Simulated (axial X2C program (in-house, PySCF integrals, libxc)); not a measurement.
**ThLi⁻: properties at the nuclei**

Aim: properties at the nuclei of ThLi⁻, with spin–orbit coupling in the Hamiltonian from the start.

The runs use an in-house X2C program for linear molecules on PySCF integrals; two-component X2C with atomic mean-field terms, Th dyall-cv3z, Li dyall-av3z.

All values are calculated.

**1. Input**

Input file task.json:

```json
{
 "zs": [
  90,
  3
 ],
 "q": -1,
 "bas": [
  "dyall-cv3z",
  "dyall-av3z"
 ],
 "r0": 3.08,
 "levels": [
  "PBE0",
  "HF",
  "r2SCAN",
  "LDA",
  "BHandHLYP"
 ],
 "nst": 2
}
```

Keys: zs atomic numbers; q charge; bas basis sets; r0 starting distance in Å; levels methods (HF also brings MP2); nst determinants followed.

Run with:

```console
python soeom.py task.json out
```

Nuclei are Gaussian, cores are contracted, and the Gaunt term is on.

**2. Expectation values, lowest determinant**

R = 3.267 Å. State: Ω = 2 (excess of +ω over −ω: ω = 1/2, ω = 3/2).

Output of the PBE0 run:

```text
two-component X2C + atomic mean field  PBE0
basis functions 278  fitting functions 1144  grid points 5091
iter        total energy     max residual
   1     -26486.977266821     1.12e-05
   2     -26486.977266843     1.66e-05
   3     -26486.977266853     5.55e-06
   4     -26486.977266867     5.24e-06
   5     -26486.977266878     1.59e-06
   6     -26486.977266879     1.29e-06
converged
one-electron -36034.25294049  Coulomb 9999.98958301  exact exchange -115.23702145  xc functional -352.99704662  nuclear repulsion 43.73365380  atomic mean-field constant -28.21349513
```

The highest occupied spinor is 34% Li p, 30% Th p, 29% Li s.

```tsv
level	Eeff magnitude (GV/cm)	Ws magnitude Th (kHz)	A∥/gI Th (MHz)	qzz Th (a.u.)	A∥/gI Li (MHz)	qzz Li (a.u.)
PBE0	53.1	40.8	169	-2.33	6.55	-0.01
HF	199	150	-1120	-1.67	1.49	-0.02
r2SCAN	61.8	47.1	-446	-2.41	9.27	-0.01
LDA	17	13.8	395	-1.81	9.02	-0.01
BHandHLYP	73.6	56.2	141	-2.81	6.05	-0.01
```

Eeff is the effective electric field on the electron dipole moment in this Ω state and Ws the scalar–pseudoscalar constant (defined with the proton number Z and per Ω); A∥ is the parallel hyperfine constant, which follows by multiplying with the nuclear g factor gI = μI/(I μN); qzz is the electric field gradient, eQq0 = 234.96 MHz × Q/barn × qzz. The operators were transformed with the bare-nucleus X2C matrices.

**3. What came out**

| quantity | value |
| --- | --- |
| lowest determinant | Ω = 2 (excess of +ω over −ω: ω = 1/2, ω = 3/2) |
| Eeff magnitude (GV/cm), PBE0 | 53.1 |
| Ws magnitude Th (kHz), PBE0 | 40.8 |
| A∥/gI Th (MHz), PBE0 | 169 |
| qzz Th (a.u.), PBE0 | -2.33 |

In the first state, the effective field runs from 17 to 199 GV/cm over the mean-field levels, so the levels don't agree on it. The expectation values come from single determinants, which for open shells can mix terms of unlike spin or miss the lowest Ω, so a determinant need not be a state. Eeff is the effective electric field on the electron dipole moment in this Ω state and Ws the scalar–pseudoscalar constant (defined with the proton number Z and per Ω); A∥ is the parallel hyperfine constant, which follows by multiplying with the nuclear g factor gI = μI/(I μN); qzz is the electric field gradient, eQq0 = 234.96 MHz × Q/barn × qzz. The operators were transformed with the bare-nucleus X2C matrices.

Run time: the calculation behind this (2 atoms in its input) took 12 s (wall time) on one thread of Arm Neoverse V1. The host was shared with other jobs, which can slow a run.
